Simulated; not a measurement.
# Ca₂Si: two normal modes frozen in

Program: an electronic-structure code. Level of theory: DFT PBE, scalar-relativistic, plane waves, PAW. These are calculated values, not measurements.

**1. The structure to begin with**

It takes space group Fm-3m (No. 225, cubic). Conventional cell: a = 7.170 Å, b = 7.170 Å, c = 7.170 Å, α = 90.00°, β = 90.00°, γ = 90.00°. Around Ca (site symmetry -43m) lie 4 Si at 3.10 Å. Si (site symmetry m-3m) is surrounded by 8 Ca at 3.10 Å.

Structure file:

```
Ca Si
1.0
     0.00000    3.58523    3.58523
     3.58523    0.00000    3.58523
     3.58523    3.58523    0.00000
Ca Si
2 1
Cartesian
  5.3778 5.3778 5.3778
  1.7926 1.7926 1.7926
  0.0000 0.0000 0.0000
```

Source of the structure: the Materials Project (structure only). Such an entry need not be the stable form.

**6. Setting up the map**

The energy is mapped over two normal modes frozen in (zone-centre modes of the cell shown).

- amplitude of mode 4 (188 cm⁻¹), largest displacement: 11 values from −0.169 to 0.169 Å
- amplitude of mode 5 (188 cm⁻¹), largest displacement: 11 values from −0.169 to 0.169 Å

Nothing else is relaxed (the cell and all other modes fixed). Energies count from the relaxed high-symmetry cell. Points are written as (first, second).

The patterns, per unit of each coordinate (Å):

```tsv
atom	x1	y1	z1	x2	y2	z2
Ca1	1.000	0.000	0.000	0.000	1.000	0.000
Ca2	-1.000	0.000	0.000	0.000	-1.000	0.000
Si3	0.000	0.000	0.000	0.000	0.000	0.000
```

(The set-up runs are not shown.)

**7. Point (−0.101 Å, −0.034 Å)**

The input, input.yaml:

```yaml
crystal:
  lattice:
    - [0.0, 3.5826569968, 3.5826569968]
    - [3.5826569968, 0.0, 3.5826569968]
    - [3.5826569968, 3.5826569968, 0.0]
  atoms:
    - { symbol: Ca, position: [0.7594343388, 0.7405656612, 0.7311313224] }
    - { symbol: Ca, position: [0.2405656612, 0.2594343388, 0.2688686776] }
    - { symbol: Si, position: [0.0, 0.0, 0.0] }
basis:
  ecutwfc: 420
kpoints:
  mp_grid: { grid: [8, 8, 8] }
hamiltonian:
  xc: pbe
scf:
  occupations: { method: gaussian, width: 0.05 }
output:
  forces: true
  stress: true
  eigenvalues: true
```

On the command line:

```console
$ dft run input.yaml --threads 1 --pin off --max-ram 2048MiB --backend cpu --events-out ev --progress --plain --runs-dir out
```

**Question.** How long does this run take on 1 thread of Intel Xeon Platinum 8488C (Sapphire Rapids), shared host, and how much memory does it need?

About 12 s, with a peak of 0.63 GiB.
